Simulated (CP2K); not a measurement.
**CH3CuOSi (Cu(CO)(SiH3)) at GFN1-xTB**

What is the energy change on altering one bond length of CH3CuOSi (Cu(CO)(SiH3)) at GFN1-xTB? 

The calculation is run with CP2K 2026.2.

1 further run of the same task is left out (it didn't finish).

### 1 The molecule

CH3CuOSi: 7 atoms, total charge 0, spin state singlet. As SMILES, `[O+]#[C-]->[Cu][SiH3]`. The shape comes from GFN2-xTB, which is rough for such elements, and wasn't checked as a minimum.

Bond lengths: Cu1–C2 1.796 Å, C2–O3 1.138 Å, Cu1–Si4 2.341 Å, Si4–H5 1.484 Å, Si4–H6 1.484 Å, Si4–H7 1.480 Å. Angles: Cu1–C2–O3 176.4°, C2–Cu1–Si4 170.7°, Cu1–Si4–H5 117.4°, Cu1–Si4–H6 117.5°, Cu1–Si4–H7 120.0°, H5–Si4–H6 99.4°, H5–Si4–H7 99.4°, H6–Si4–H7 99.3°.

### 2 Energy and gradient at GFN1-xTB

The input, molecule.xyz:

```xyz
7

Cu     0.038110     0.171240     0.964680
C     -0.026760     0.010650     2.751980
O     -0.088190    -0.159570     3.875220
Si     0.018970     0.014440    -1.370850
H      1.280080     0.327690    -2.086940
H     -0.907000     0.907250    -2.110620
H     -0.315210    -1.271700    -2.023480
```

The input, calc.inp:

```
&GLOBAL
    PROJECT_NAME calc
    RUN_TYPE ENERGY_FORCE
    PRINT_LEVEL MEDIUM
&END
&FORCE_EVAL
    METHOD QS
    &DFT
        CHARGE 0
        MULTIPLICITY 1
        &QS
            METHOD XTB
            EPS_DEFAULT 1.0E-10
            &XTB
                GFN_TYPE 1
                CHECK_ATOMIC_CHARGES F
            &END
        &END
        &POISSON
            PERIODIC NONE
            POISSON_SOLVER ANALYTIC
        &END
        &SCF
            SCF_GUESS ATOMIC
            EPS_SCF 1.0E-07
            MAX_SCF 150
            ADDED_MOS 4
            &DIAGONALIZATION
                ALGORITHM STANDARD
            &END
            &MIXING
                METHOD DIRECT_P_MIXING
                ALPHA 0.4
            &END
            &SMEAR ON
                METHOD FERMI_DIRAC
                ELECTRONIC_TEMPERATURE [K] 300
            &END
        &END
        &PRINT
            &MOMENTS
                PERIODIC F
                REFERENCE COM
                MAX_MOMENT 1
            &END
            &MO ON
                ENERGIES T
                OCCUPATION_NUMBERS T
                NDIGITS 6
                &EACH
                    QS_SCF 0
                &END
                ADD_LAST NUMERIC
            &END
            &HIRSHFELD OFF
            &END
        &END
    &END
    &SUBSYS
        &CELL
            ABC [angstrom] 18.2 18.2 22
            PERIODIC NONE
        &END
        &TOPOLOGY
            COORD_FILE_NAME molecule.xyz
            COORD_FILE_FORMAT XYZ
            &CENTER_COORDINATES
            &END
        &END
    &END
    &PRINT
        &FORCES ON
        &END
    &END
&END
```

Command:

```console
$ OMP_NUM_THREADS=1 cp2k.psmp -i calc.inp > calc.out 2>&1
```

Standard output:

```text
CP2K| version string:                                       CP2K version 2026.2
[...]
 GLOBAL| Method name                                                        CP2K
[...]
 GLOBAL| Run type                                                   ENERGY_FORCE
[...]
                             - Atoms:                                          7
[...]
                             - Spherical basis functions:                     32
[...]
 Number of electrons:                                                         28
[...]
     1 P_Mix/Diag. 0.40E+00    0.0     1.33208015       -14.5019223268 -1.45E+01
[...]
    17 DIIS/Diag.  0.54E-07    0.0     0.00000004       -14.7092902778 -1.95E-14
  *** SCF run converged in    17 steps ***
[...]
  Fermi energy:                                                -0.39184389744187
[...]
 TB_DIPOLE| Moment [Debye]          0.04151898       0.25012818       2.81479772
 TB_DIPOLE| Derivative [a.u.]       0.00000000       0.00000000       0.00000000
[...]
 ENERGY| Total FORCE_EVAL ( QS ) energy [hartree]            -14.709290277812475
 FORCES| Atomic forces [hartree/bohr]
 FORCES|   Atom     x               y               z               |f|
 FORCES|      1  2.37372376E-04 -4.49096524E-04 -3.45878793E-02   3.45916092E-02
 FORCES|      2 -1.06363910E-03 -1.93736302E-03  4.69916594E-02   4.70436048E-02
 FORCES|      3  5.48619307E-04  1.10384368E-03 -2.09690089E-02   2.10052086E-02
 FORCES|      4  4.44080987E-04  1.98474001E-03  5.68093317E-03   6.03402042E-03
 FORCES|      5 -4.48494572E-03 -1.22191054E-03  7.68509521E-04   4.71151890E-03
 FORCES|      6  3.30911188E-03 -3.29510234E-03  9.22724972E-04   4.76018300E-03
 FORCES|      7  1.00940027E-03  3.81488875E-03  1.19306114E-03   4.12257928E-03
 FORCES| Sum    -1.90819582E-17  1.95156391E-17 -1.34657910E-16
 FORCES| Total atomic force                                       1.37396266E-16
[...]
```

Wall time 0.52 s (1 thread of Arm Neoverse N1, shared host); peak memory 0.15 GiB.

### 3 The distorted shape, same level

The input, molecule.xyz:

```xyz
7

Cu     0.036196     0.155561     0.731148
C     -0.028674    -0.005029     2.518448
O     -0.090104    -0.175249     3.641688
Si     0.018970     0.014440    -1.370850
H      1.280080     0.327690    -2.086940
H     -0.907000     0.907250    -2.110620
H     -0.315210    -1.271700    -2.023480
```

The input, gas.inp:

```
&GLOBAL
    PROJECT_NAME gas
    RUN_TYPE ENERGY_FORCE
    PRINT_LEVEL MEDIUM
&END GLOBAL

&FORCE_EVAL
    METHOD Quickstep
    &DFT
        ! Quickstep
        &QS
            METHOD XTB
            EPS_DEFAULT 1.0E-10
            &XTB
                GFN_TYPE 1
                CHECK_ATOMIC_CHARGES F
            &END XTB
        &END QS
        ! isolated system
        &POISSON
            PERIODIC NONE
            POISSON_SOLVER ANALYTIC
        &END POISSON
        ! SCF settings
        &SCF
            SCF_GUESS ATOMIC
            EPS_SCF 1.0E-07
            MAX_SCF 150
            ADDED_MOS 4
            &DIAGONALIZATION
                ALGORITHM STANDARD
            &END DIAGONALIZATION
            &MIXING
                METHOD DIRECT_P_MIXING
                ALPHA 0.4
            &END MIXING
            &SMEAR ON
                METHOD FERMI_DIRAC
                ELECTRONIC_TEMPERATURE [K] 300
            &END SMEAR
        &END SCF
        &PRINT
            &MOMENTS
                PERIODIC F
                REFERENCE COM
                MAX_MOMENT 1
            &END MOMENTS
            &MO ON
                ENERGIES T
                OCCUPATION_NUMBERS T
                NDIGITS 6
                &EACH
                    QS_SCF 0
                &END EACH
                ADD_LAST NUMERIC
            &END MO
            &HIRSHFELD OFF
            &END HIRSHFELD
        &END PRINT
    &END DFT
    ! structure
    &SUBSYS
        ! box in angstrom
        &CELL
            ABC 18.2 18.2 21.8
            PERIODIC NONE
        &END CELL
        &TOPOLOGY
            COORD_FILE_NAME molecule.xyz
            COORD_FILE_FORMAT XYZ
            &CENTER_COORDINATES
            &END CENTER_COORDINATES
        &END TOPOLOGY
    &END SUBSYS
    &PRINT
        &FORCES ON
        &END FORCES
    &END PRINT
&END FORCE_EVAL
```

Command:

```console
$ OMP_NUM_THREADS=1 cp2k.psmp gas.inp > gas.out
```

Standard output:

```text
CP2K| version string:                                       CP2K version 2026.2
[...]
 GLOBAL| Method name                                                        CP2K
[...]
 GLOBAL| Run type                                                   ENERGY_FORCE
[...]
                             - Atoms:                                          7
[...]
                             - Spherical basis functions:                     32
[...]
 Number of electrons:                                                         28
[...]
     1 P_Mix/Diag. 0.40E+00    0.0     1.31841439       -14.4947694545 -1.45E+01
[...]
    16 DIIS/Diag.  0.18E-07    0.0     0.00000006       -14.6994600592 -2.13E-14
  *** SCF run converged in    16 steps ***
[...]
  Fermi energy:                                                -0.39323820846689
[...]
 TB_DIPOLE| Moment [Debye]          0.04109643       0.23968705       2.58999358
 TB_DIPOLE| Derivative [a.u.]       0.00000000       0.00000000       0.00000000
[...]
 ENERGY| Total FORCE_EVAL ( QS ) energy [hartree]            -14.699460059203908
 FORCES| Atomic forces [hartree/bohr]
 FORCES|   Atom     x               y               z               |f|
 FORCES|      1  7.87812268E-04  4.37791061E-03  4.07570752E-02   4.09990967E-02
 FORCES|      2 -1.04554778E-03 -1.78524046E-03  4.96151271E-02   4.96582430E-02
 FORCES|      3  5.17683485E-04  1.00109108E-03 -2.09266365E-02   2.09569630E-02
 FORCES|      4 -1.06215338E-04 -2.58230245E-03 -6.38088802E-02   6.38611991E-02
 FORCES|      5 -4.63764621E-03 -1.39242279E-03 -2.12183261E-03   5.28666031E-03
 FORCES|      6  3.41816703E-03 -3.53790619E-03 -1.96305796E-03   5.29662559E-03
 FORCES|      7  1.06574655E-03  3.91887020E-03 -1.55179511E-03   4.34757719E-03
 FORCES| Sum    -2.68882139E-17  7.80625564E-17  1.98842678E-16
 FORCES| Total atomic force                                       2.15302461E-16
[...]
```

Run time: 0.52 s. Hardware: 1 thread of Arm Neoverse N1, shared host; peak memory 0.15 GiB.

### 4 Outcome

Level: GFN1-xTB.

```
                                                           quantity         value
                                          first shape: total energy  -14.70929 Eh
             first shape: dipole moment (from atomic charges alone)        2.83 D
                                           first shape: HOMO energy     -11.42 eV
                                           first shape: LUMO energy      -9.89 eV
                                         first shape: HOMO–LUMO gap       1.53 eV
                                     first shape: dispersion energy  -5.06 kJ/mol
                              first shape: largest force on an atom    2.419 eV/Å
                                      distorted shape: total energy  -14.69946 Eh
         distorted shape: dipole moment (from atomic charges alone)        2.60 D
                                       distorted shape: HOMO energy     -11.49 eV
                                       distorted shape: LUMO energy      -9.90 eV
                                     distorted shape: HOMO–LUMO gap       1.59 eV
                                 distorted shape: dispersion energy  -5.20 kJ/mol
                          distorted shape: largest force on an atom    3.284 eV/Å
energy change with the Cu1–Si4 bond shortened from 2.341 to 2.107 Å      0.267 eV
```

**Reading.** With the Cu1–Si4 bond shortened from 2.341 to 2.107 Å the energy rises by 0.27 eV (6.2 kcal/mol). The first shape isn't relaxed at this level, so the change isn't measured from a minimum. The largest force (first shape) is 2.42 eV/Å: the shape isn't a stationary point for this species at this level. The dipole (first shape) comes from point charges on the atoms alone, without atomic dipoles, so it is partial. The dipole (distorted shape) comes from point charges on the atoms alone, without atomic dipoles, so it is partial.
